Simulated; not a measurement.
# C2H8Si2, SMILES CC1[SiH2][SiH2]1: an atomisation energy

Program: an electronic-structure code, Python API.

The script reads `c2h8si2.xyz`:
```text
12

C    -0.76790    1.04070   -0.60510
C    -0.39690    0.01860    0.33330
Si    1.31400   -0.04990    0.87190
Si    0.26020   -1.57460   -0.31750
H    -0.12600    1.21680   -1.47750
H    -1.80530    0.87120   -1.03250
H    -0.87590    2.05010   -0.09450
H    -1.07750   -0.04240    1.13040
H     1.46190   -0.19350    2.40090
H     2.21640    0.92120    0.19320
H     0.30370   -1.59110   -1.77340
H    -0.42980   -2.72240    0.40460
```

The cells in order, each with its output:

**Cell 1**
```python
from collections import Counter

import dft as az
```

**Cell 2**
```python
SETTINGS = {
    "basis_set": "def2-SVP",
    "functional": "hf",
}
```

**Cell 3**
```python
def total_energy(molecule, charge=0, unpaired=0):
    calc = molecule.calculation().basis(gaussian=SETTINGS["basis_set"]).functional(SETTINGS["functional"])
    if charge:
        calc = calc.charge(charge)
    if unpaired:
        calc = calc.spin("collinear", total=unpaired)
    report = calc.run().report
    if report["published_state_doubts"]:
        print("  doubts:", report["published_state_doubts"])
    return report["free_energy_ev"]
```

**Cell 4**
```python
mol = az.Crystal.molecule_from_extxyz("c2h8si2.xyz")
```

**Cell 5**
```python
# Hund ground states
unpaired = {"C": 2, "Si": 2, "H": 1}
counts = Counter(site.symbol for site in mol.cartesian_sites)
atom_energy = {s: total_energy(az.Crystal.molecule().atom(s, (0, 0, 0)), 0, unpaired[s]) for s in counts}
whole = total_energy(mol, 0, 0)
for s, e in atom_energy.items():
    print(f"{s:2s} x{counts[s]}  {e:14.5f} eV")
print(f"C2H8Si2: {whole:.5f} eV")
split = sum(counts[s] * e for s, e in atom_energy.items()) - whole
print(f"atomisation energy (no zero-point term): {96.485332 * split:.1f} kJ/mol, {split / sum(counts.values()):.3f} eV an atom")
```
Output:
```text
C  x2     -1024.37889 eV
Si x2     -7857.37291 eV
H  x8       -13.58606 eV
C2H8Si2: -17903.40694 eV
atomisation energy (no zero-point term): 3011.8 kJ/mol, 2.601 eV an atom
```

3011.8 kJ/mol from the electronic energies, without the zero-point term.

What to keep in mind:
- Total energies depend on the basis set; only differences at equal settings carry meaning.
- The geometry is a force-field or estimated start, not a minimum of this method, and the basis set is short of its limit. All parts are taken at fixed geometry, without zero-point energy.
- Hartree-Fock leaves correlation out, so bond, atomisation and ionisation energies come out well too low.
- It ran for 1.3 s on 1 thread of Arm Neoverse V1, on a shared host, peak memory 0.24 GiB.
